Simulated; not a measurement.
# CH₈S₂Si₂: geometry optimisation

Program: an electronic-structure code. Level of theory: RKS r2SCAN-D4/def2-SVP. These are calculated values, not measurements.

**1. The starting structure**

SMILES `[SiH3][SiH2]SCS`, 13 atoms, charge 0, spin multiplicity 1.

Atoms are counted from 1 here; the program's logs count them from 0.

Bond lengths: Si1–Si2 2.362 Å, Si1–H6 1.505 Å, Si1–H7 1.512 Å, Si1–H8 1.503 Å, Si2–S3 2.176 Å, Si2–H9 1.506 Å, Si2–H10 1.510 Å, S3–C4 1.835 Å, C4–S5 1.831 Å, C4–H11 1.109 Å, C4–H12 1.108 Å, S5–H13 1.364 Å. Angles: Si2–Si1–H6 110.1°, Si2–Si1–H7 108.9°, Si2–Si1–H8 112.0°, H6–Si1–H7 107.6°, H6–Si1–H8 110.1°, H7–Si1–H8 108.0°, Si1–Si2–S3 114.9°, Si1–Si2–H9 110.3°, Si1–Si2–H10 111.0°, S3–Si2–H9 102.1°, S3–Si2–H10 109.2°, H9–Si2–H10 108.9°, Si2–S3–C4 99.8°, S3–C4–S5 117.0°, S3–C4–H11 110.4°, S3–C4–H12 105.9°, S5–C4–H11 104.7°, S5–C4–H12 110.6° and more.

As a file:

| atom | x (Å) | y (Å) | z (Å) |
| --- | --- | --- | --- |
| Si1 | -2.0245 | -0.5421 | -0.1144 |
| Si2 | 0.1387 | -1.4693 | 0.0893 |
| S3 | 1.7030 | -0.3874 | -0.9679 |
| C4 | 1.8558 | 1.0815 | 0.1208 |
| S5 | 0.3182 | 2.0025 | 0.4968 |
| H6 | -2.0855 | 0.3704 | -1.3098 |
| H7 | -3.0170 | -1.6594 | -0.3419 |
| H8 | -2.4382 | 0.2026 | 1.1242 |
| H9 | 0.1899 | -2.8232 | -0.5682 |
| H10 | 0.5301 | -1.6159 | 1.5406 |
| H11 | 2.2571 | 0.7881 | 1.1125 |
| H12 | 2.5984 | 1.7439 | -0.3665 |
| H13 | -0.0055 | 2.2736 | -0.8003 |

**2. Relaxation**

input.yaml reads:

```yaml
crystal:
  periodic: [false, false, false]
  atoms:
    - { symbol: Si, position_ang: [-2.024544, -0.542058, -0.114415] }
    - { symbol: Si, position_ang: [0.13868, -1.469254, 0.089318] }
    - { symbol: S, position_ang: [1.703025, -0.38735, -0.967901] }
    - { symbol: C, position_ang: [1.855812, 1.081475, 0.120768] }
    - { symbol: S, position_ang: [0.318219, 2.002536, 0.496834] }
    - { symbol: H, position_ang: [-2.085541, 0.37039, -1.309823] }
    - { symbol: H, position_ang: [-3.016995, -1.659401, -0.34195] }
    - { symbol: H, position_ang: [-2.438223, 0.202555, 1.124197] }
    - { symbol: H, position_ang: [0.189921, -2.823216, -0.56822] }
    - { symbol: H, position_ang: [0.530092, -1.615906, 1.540593] }
    - { symbol: H, position_ang: [2.257103, 0.788084, 1.112484] }
    - { symbol: H, position_ang: [2.598365, 1.743883, -0.366545] }
    - { symbol: H, position_ang: [-0.005514, 2.273562, -0.800341] }
basis:
  gaussian: { orbitals: def2-SVP }
hamiltonian:
  xc: r2scan
  dispersion: d4
output:
  forces: true
relax:
  f_tol: 0.003
  max_steps: 120
```

On the command line:

```console
$ dft run input.yaml --threads 1 --pin off --max-ram 2560MiB --backend cpu --events-out ev --progress --plain --runs-dir out
```

**Question.** How long does this run take on 1 thread of Arm Neoverse V2, shared host, and how much memory does it need?

About 89 s, with a peak of 0.2 GiB.
